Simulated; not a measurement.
# ReB2: a Re atom hops into a vacancy

One Re atom is taken out of a 2×2×1 supercell of ReB2. How high is the barrier for its neighbour Re7, 2.94 Å away, to move into the hole? The program relaxes both ends, then the band.

Method: DFT PBE, plane waves, PAW, scalar-relativistic, no spin polarisation.

## (1) The system as given

The cell holds 23 atoms (B16Re7): a = 5.881 Å, b = 5.881 Å, c = 7.583 Å, α = 90.00°, β = 90.00°, γ = 60.00°.

The empty site lies at (0.01, 6.76, 1.88) Å, and Re7 starts at (-1.49, 4.23, 1.88) Å. All atoms were shaken by about 0.02 Å to break the symmetry.

As a file:

```xyz
23
Lattice="2.9406 5.0932 0.0000 -2.9406 5.0932 0.0000 0.0000 0.0000 7.5826" Properties=species:S:1:pos:R:3 pbc="T T T"
Re    0.0078    1.7316    1.8873
Re    0.0294    3.4230    5.6885
B     0.0006    1.7092    4.1510
B     0.0051    3.3697    0.3539
B     0.0005    1.7108    7.1873
B    -0.0179    3.3933    3.4497
Re   -1.4926    4.2278    1.8815
Re   -1.4641    5.9433    5.6872
B    -1.5116    4.2373    4.1760
B    -1.4499    5.9667    0.3517
B    -1.4471    4.1965    7.2189
B    -1.4905    5.9526    3.4457
Re    1.4829    4.2578    1.8812
Re    1.4682    5.9621    5.6888
B     1.4635    4.2307    4.1374
B     1.4544    5.9412    0.3596
B     1.4858    4.2256    7.1933
B     1.4643    5.9906    3.4378
Re   -0.0026    8.5110    5.7287
B    -0.0164    6.7958    4.2030
B    -0.0327    8.4519    0.3253
B    -0.0276    6.8308    7.2003
B     0.0282    8.4932    3.4146
```

## (2) Nudged elastic band

crystal.atoms is the first end and neb.final_atoms the second, which differs in Re7 alone.

input.yaml reads:

```yaml
crystal:
  lattice:
    - [2.940566, 5.093202, 0.0]
    - [-2.940566, 5.093202, 0.0]
    - [0.0, 0.0, 7.582604]
  atoms:
    - { symbol: Re, position: [0.17132706, 0.16866327, 0.24889311] }
    - { symbol: Re, position: [0.34103938, 0.33103601, 0.75020514] }
    - { symbol: B, position: [0.16790174, 0.1676822, 0.54744028] }
    - { symbol: B, position: [0.33168068, 0.32992946, 0.04666822] }
    - { symbol: B, position: [0.16803004, 0.16787511, 0.94787291] }
    - { symbol: B, position: [0.33007123, 0.33617081, 0.45495553] }
    - { symbol: Re, position: [0.16125584, 0.66883871, 0.24812859] }
    - { symbol: Re, position: [0.33451739, 0.83239796, 0.7500277] }
    - { symbol: B, position: [0.15895411, 0.67299214, 0.55073082] }
    - { symbol: B, position: [0.33922495, 0.83227843, 0.04638203] }
    - { symbol: B, position: [0.16591981, 0.65801945, 0.95202893] }
    - { symbol: B, position: [0.33091962, 0.83781018, 0.45442485] }
    - { symbol: Re, position: [0.67012517, 0.16584835, 0.24809] }
    - { symbol: Re, position: [0.83494961, 0.33565004, 0.75024818] }
    - { symbol: B, position: [0.66417163, 0.16649155, 0.54564191] }
    - { symbol: B, position: [0.83055353, 0.33595218, 0.04741826] }
    - { symbol: B, position: [0.66747332, 0.16218178, 0.94866453] }
    - { symbol: B, position: [0.83707669, 0.33911134, 0.45337784] }
    - { symbol: Re, position: [0.83508321, 0.83596058, 0.75550763] }
    - { symbol: B, position: [0.66435644, 0.66992882, 0.55429101] }
    - { symbol: B, position: [0.82416802, 0.83528037, 0.04290119] }
    - { symbol: B, position: [0.66588845, 0.67527402, 0.94958719] }
    - { symbol: B, position: [0.83857811, 0.82898446, 0.4503189] }
kpoints:
  mp_grid: { grid: [3, 3, 2] }
magnetization:
  spin_polarized: false
scf:
  occupations: { method: fermi_dirac, width: 0.05 }
hamiltonian:
  pseudopotentials: { kind: paw }
  xc: pbe
basis:
  ecutwfc: 420
neb:
  images: 3
  relax_end_points: true
  climbing: true
  f_tol: 0.1
  max_iterations: 40
  order_check: false
  final_atoms:
    - { symbol: Re, position: [0.17132706, 0.16866327, 0.24889311] }
    - { symbol: Re, position: [0.34103938, 0.33103601, 0.75020514] }
    - { symbol: B, position: [0.16790174, 0.1676822, 0.54744028] }
    - { symbol: B, position: [0.33168068, 0.32992946, 0.04666822] }
    - { symbol: B, position: [0.16803004, 0.16787511, 0.94787291] }
    - { symbol: B, position: [0.33007123, 0.33617081, 0.45495553] }
    - { symbol: Re, position: [0.66461351, 0.66179116, 0.24820674] }
    - { symbol: Re, position: [0.33451739, 0.83239796, 0.7500277] }
    - { symbol: B, position: [0.15895411, 0.67299214, 0.55073082] }
    - { symbol: B, position: [0.33922495, 0.83227843, 0.04638203] }
    - { symbol: B, position: [0.16591981, 0.65801945, 0.95202893] }
    - { symbol: B, position: [0.33091962, 0.83781018, 0.45442485] }
    - { symbol: Re, position: [0.67012517, 0.16584835, 0.24809] }
    - { symbol: Re, position: [0.83494961, 0.33565004, 0.75024818] }
    - { symbol: B, position: [0.66417163, 0.16649155, 0.54564191] }
    - { symbol: B, position: [0.83055353, 0.33595218, 0.04741826] }
    - { symbol: B, position: [0.66747332, 0.16218178, 0.94866453] }
    - { symbol: B, position: [0.83707669, 0.33911134, 0.45337784] }
    - { symbol: Re, position: [0.83508321, 0.83596058, 0.75550763] }
    - { symbol: B, position: [0.66435644, 0.66992882, 0.55429101] }
    - { symbol: B, position: [0.82416802, 0.83528037, 0.04290119] }
    - { symbol: B, position: [0.66588845, 0.67527402, 0.94958719] }
    - { symbol: B, position: [0.83857811, 0.82898446, 0.4503189] }
```

Launch:

```bash
$ dft run input.yaml --threads 4 --pin off --max-ram 8192MiB --backend cpu --events-out ev --progress --plain --runs-dir out
```

Log, cut to the lines that bear on the results:

```text
Warning: neb: disabling space-group detection — the band's intermediate images generally break the endpoint symmetry, so no spatial operation reduces the k-mesh or symmetrises the density, except that a semilocal band can use its path's symmetry ahead of convergence; time reversal is [...]
Warning: RAYON_NUM_THREADS=4 ignored (pool sized by the plan → 4); use --threads N
[...]
Pseudopotentials: kind: paw
Pseudopotential: Re, paw, valence charge 15, recommended cutoff 420 eV (normal), Re.paw
Pseudopotential: B, paw, valence charge 3, recommended cutoff 420 eV (normal), B.paw
Functional definition: PBE
[...]
parallel-image band execution: 3 concurrent image workers
NEB image 0
Crystal: 23 atoms, lattice volume = 227.128 Å³
Basis set: ecut = 420 eV, 4417 PW (Γ), exchange–correlation on 80×80×108 points (8 copies of the dense FFT grid, shifted against one another)
Bands: 100, of which v1, the nominal top of the filled ones, is band 77 counted from 1 (76 counted from 0)
Symmetry: 1 space group operations
k-points: 10 of 18 (time reversal used)
[...]
SCF iter   1: F=—  HF=-78575.246118 eV  |F-HF|=—  |Δ(HF+E_count)|=         —  Δρ=1.13e-2  dr2=2.78e-1  ethr=1.77e-3  ⟨swp⟩=6.3  Hψ=3670  notcnv=0  defer=83
[...]
NSCF: frozen V_eff on 10 k-points
NEB image 4
[...]
NSCF: frozen V_eff on 10 k-points
NEB end point (image 0): max|allowed force component| = 1.684e0 eV/Å (the criterion of neb.relax_end_points is 2.000e-2)
NEB end point (image 4): max|allowed force component| = 1.416e0 eV/Å (the criterion of neb.relax_end_points is 2.000e-2)
NEB image 0, for its relaxation
[...]
SCF iter   6: F=-78575.195422 eV  HF=-78575.195422 eV  |F-HF|=4.37e-11  |Δ(HF+E_count)|=  1.46e-11  Δρ=1.82e-8  dr2=1.05e-12  ethr=1.00e-12  ⟨swp⟩=1.0  Hψ=1894  notcnv=0
```

## (3) More of the same log

The log, continued, cut to the lines that bear on the results:

```text
[...]
NEB image 0, for its relaxation
[...]
SCF iter   1: F=—  HF=-78575.508790 eV  |F-HF|=—  |Δ(HF+E_count)|=         —  Δρ=7.25e-3  dr2=2.39e-1  ethr=1.57e-4  ⟨swp⟩=1.0  Hψ=3621  notcnv=0  defer=144
[...]
NEB image 0, for its relaxation
[...]
NEB image 0, for its relaxation
[...]
NEB image 0
[...]
NSCF: frozen V_eff on 10 k-points
NEB end point (image 0): relaxed in 25 SCF iterations, 0.335004 eV lower, largest move of an atom 0.091 Å; not tested for a saddle point
NEB image 4, for its relaxation
[...]
NEB image 4, for its relaxation
[...]
NEB image 4, for its relaxation
[...]
NEB image 4, for its relaxation
[...]
SCF iter   5: F=-78575.530423 eV  HF=-78575.530423 eV  |F-HF|=2.10e-8  |Δ(HF+E_count)|=   7.74e-8  Δρ=3.17e-6  dr2=4.72e-8  ethr=4.61e-10  ⟨swp⟩=2.0  Hψ=1267  notcnv=0  defer=144
```

## (4) The log goes on

The log, continued, cut to the lines that bear on the results:

```text
SCF iter   6: F=-78575.530423 eV  HF=-78575.530423 eV  |F-HF|=3.78e-10  |Δ(HF+E_count)|=  4.80e-10  Δρ=8.44e-7  dr2=2.44e-9  ethr=3.08e-11  ⟨swp⟩=2.3  Hψ=3099  notcnv=0
[...]
NEB image 4
[...]
NSCF: frozen V_eff on 10 k-points
NEB end point (image 4): relaxed in 26 SCF iterations, 0.351556 eV lower, largest move of an atom 0.075 Å; not tested for a saddle point
NEB image 1
[...]
NEB image 2
[...]
NEB image 3
[...]
SCF iter   8: F=-78572.363839 eV  HF=-78572.363839 eV  |F-HF|=5.31e-9  |Δ(HF+E_count)|=   4.83e-8  Δρ=2.23e-6  dr2=2.26e-8  ethr=6.54e-11  ⟨swp⟩=4.0  Hψ=3049  notcnv=0
[...]
NEB iter   1: max|band force component| = 9.152e0 eV/Å  barrier→ = 6.4835 eV  barrier← = 6.4835 eV  Δτ_max = 0.1654 Å  (52 SCF iters)
[...]
NEB iter   4: max|band force component| = 2.591e-1 eV/Å  barrier→ = 3.4630 eV  barrier← = 3.4630 eV  CI = image 2  Δτ_max = 0.0140 Å  (18 SCF iters)
[...]
    - { symbol: Re, position: [0.6891489508810645, 0.12281479910359694, 0.24973283505590138] }
    - { symbol: Re, position: [0.8258259817115836, 0.34240478113263806, 0.7497328153082439] }
    - { symbol: B, position: [0.6710121078477882, 0.15887723562886918, 0.551236254534824] }
    - { symbol: B, position: [0.8224961399571109, 0.3323144127200599, 0.051831914158679486] }
    - { symbol: B, position: [0.6710144777241094, 0.15887613799974115, 0.9482288599776795] }
    - { symbol: B, position: [0.8224971587256553, 0.332310952092922, 0.4476336493338293] }
    - { symbol: Re, position: [0.8415666702649122, 0.8176714326660847, 0.749733415206447] }
    - { symbol: B, position: [0.6591487376413296, 0.6664961484908727, 0.5303128947158402] }
    - { symbol: B, position: [0.8349163009839651, 0.8309507906060247, 0.031722273551651824] }
    - { symbol: B, position: [0.659148430984303, 0.6664973895684152, 0.9691521267677531] }
    - { symbol: B, position: [0.8349128475122444, 0.8309497792003536, 0.46774494231957103] }
```

It took 3.6 min on 4 threads of Arm Neoverse V1, shared host; peak memory 1.4 GiB.

## (5) The band, image by image

Images 0 and 4 are the ends. Energies count from image 0; the path length is the program's own measure over all atoms.

| image | path (Å) | energy (eV) | Re7 x y z (Å) | band force (eV/Å) |
| --- | --- | --- | --- | --- |
| 0 | 0.000 | 0.0000 | -1.49 4.26 1.89 | - |
| 1 | 0.791 | 2.1120 | -1.01 4.79 1.89 | 0.030 |
| 2* | 1.582 | 3.4564 | -0.54 5.41 1.89 | 0.081 |
| 3 | 2.370 | 2.1099 | -0.24 6.13 1.89 | 0.032 |
| 4 | 3.158 | 0.0000 | -0.02 6.80 1.89 | - |

The star marks the climbing image.

image, energy (eV) and a bar:
```
        0      0.000 
        1      2.112 ##################
        2      3.456 ##############################
        3      2.110 ##################
        4      0.000
```

The top of the band by iteration:

| iteration | highest image above image 0 (eV) | largest band force (eV/Å) |
| --- | --- | --- |
| 1 | 6.4835 | 9.152 |
| 2 | 3.9893 | 3.060 |
| 3 | 3.5434 | 1.085 |
| 4 | 3.4630 | 0.259 |
| 5 | 3.4564 | 0.081 |

The band as a trajectory file:

```xyz
23
Lattice="2.941 5.093 0.000 -2.941 5.093 0.000 0.000 0.000 7.583" Properties=species:S:1:pos:R:3 pbc="T T T" image=0 dE=0.0000
Re   -0.001    1.687    1.894
Re   -0.003    3.400    5.685
B    -0.003    1.700    4.144
B    -0.003    3.400    0.375
B    -0.002    1.700    7.225
B    -0.003    3.400    3.412
Re   -1.488    4.256    1.893
Re   -1.467    5.950    5.685
B    -1.475    4.250    4.145
B    -1.460    5.954    0.337
B    -1.476    4.250    7.225
B    -1.461    5.953    3.450
Re    1.482    4.258    1.894
Re    1.462    5.950    5.685
B     1.469    4.250    4.145
B     1.456    5.954    0.337
B     1.469    4.250    7.225
B     1.455    5.955    3.450
Re   -0.003    8.486    5.685
B    -0.002    6.795    4.113
B    -0.003    8.479    0.336
B    -0.003    6.796    7.257
B    -0.003    8.480    3.451
23
Lattice="2.941 5.093 0.000 -2.941 5.093 0.000 0.000 0.000 7.583" Properties=species:S:1:pos:R:3 pbc="T T T" image=1 dE=2.1120
Re   -0.039    1.735    1.894
Re   -0.005    3.416    5.685
B    -0.083    1.736    4.153
B     0.052    3.423    0.370
B    -0.083    1.736    7.217
B     0.052    3.423    3.417
Re   -1.014    4.790    1.894
Re   -1.511    5.971    5.685
B    -1.449    4.285    4.089
B    -1.576    6.028    0.264
B    -1.449    4.285    7.281
B    -1.576    6.028    3.523
Re    1.613    4.205    1.894
Re    1.420    5.941    5.685
B     1.509    4.231    4.171
B     1.446    5.912    0.370
B     1.509    4.231    7.199
B     1.446    5.912    3.417
Re    0.052    8.462    5.685
B    -0.013    6.762    4.049
B     0.012    8.456    0.302
B    -0.013    6.762    7.321
B     0.012    8.456    3.485
23
Lattice="2.941 5.093 0.000 -2.941 5.093 0.000 0.000 0.000 7.583" Properties=species:S:1:pos:R:3 pbc="T T T" image=2 dE=3.4564
Re   -0.033    1.720    1.894
Re   -0.029    3.438    5.685
B    -0.096    1.756    4.147
B     0.041    3.455    0.393
B    -0.096    1.756    7.223
B     0.041    3.455    3.394
Re   -0.541    5.411    1.894
Re   -1.525    5.976    5.685
B    -1.445    4.287    4.021
B    -1.608    6.024    0.246
B    -1.445    4.287    7.349
B    -1.608    6.024    3.541
Re    1.665    4.135    1.894
Re    1.422    5.950    5.685
B     1.506    4.227    4.180
B     1.441    5.882    0.393
B     1.506    4.227    7.190
B     1.441    5.882    3.394
Re    0.070    8.451    5.685
B    -0.022    6.752    4.021
B     0.012    8.485    0.241
B    -0.022    6.752    7.349
B     0.012    8.485    3.547
23
Lattice="2.941 5.093 0.000 -2.941 5.093 0.000 0.000 0.000 7.583" Properties=species:S:1:pos:R:3 pbc="T T T" image=3 dE=2.1099
Re   -0.048    1.717    1.894
Re   -0.021    3.444    5.685
B    -0.071    1.755    4.153
B     0.017    3.436    0.370
B    -0.071    1.755    7.217
B     0.017    3.436    3.417
Re   -0.241    6.127    1.894
Re   -1.513    5.966    5.685
B    -1.448    4.274    4.049
B    -1.594    5.995    0.264
B    -1.448    4.274    7.321
B    -1.594    5.995    3.523
Re    1.579    4.145    1.894
Re    1.454    5.940    5.685
B     1.505    4.221    4.171
B     1.477    5.888    0.370
B     1.505    4.222    7.199
B     1.477    5.888    3.417
Re    0.053    8.461    5.685
B    -0.021    6.757    4.089
B     0.037    8.499    0.302
B    -0.021    6.757    7.281
B     0.037    8.499    3.486
23
Lattice="2.941 5.093 0.000 -2.941 5.093 0.000 0.000 0.000 7.583" Properties=species:S:1:pos:R:3 pbc="T T T" image=4 dE=0.0000
Re    0.012    1.710    1.893
Re   -0.008    3.403    5.685
B     0.001    1.703    4.144
B    -0.014    3.407    0.336
B     0.001    1.703    7.225
B    -0.013    3.407    3.451
Re   -0.016    6.802    1.894
Re   -1.472    5.939    5.685
B    -1.472    4.249    4.114
B    -1.472    5.931    0.337
B    -1.472    4.248    7.255
B    -1.472    5.932    3.451
Re    1.469    4.232    1.894
Re    1.469    5.946    5.685
B     1.469    4.246    4.145
B     1.469    5.946    0.375
B     1.469    4.246    7.225
B     1.469    5.946    3.412
Re    0.004    8.496    5.685
B    -0.003    6.796    4.145
B     0.011    8.499    0.337
B    -0.003    6.795    7.225
B     0.012    8.501    3.450
```

## (6) Outcome

| quantity | value |
| --- | --- |
| relaxation of the ends | 0.335 eV lower, moves up to 0.09 Å; 0.352 eV lower, moves up to 0.07 Å |
| barrier forwards | 3.46 eV |
| barrier backwards | 3.46 eV |
| second end relative to first | 0.000 eV |
| highest image | 2 of 0 to 4, climbing |
| band iterations | 5 |

The top lies 3.46 eV above the first end, or 134 kT at room temperature; with a typical attempt rate of 10^13 per second that is roughly 10^-45 events a second. Both ends agree in energy to 1 meV. The input switches the test of curvatures off, so the top was not shown to be a first-order saddle. The top still moved by 7 meV in the last iteration, which bounds the digits to trust. The cell of 23 atoms is small, so the barrier is not converged with size.
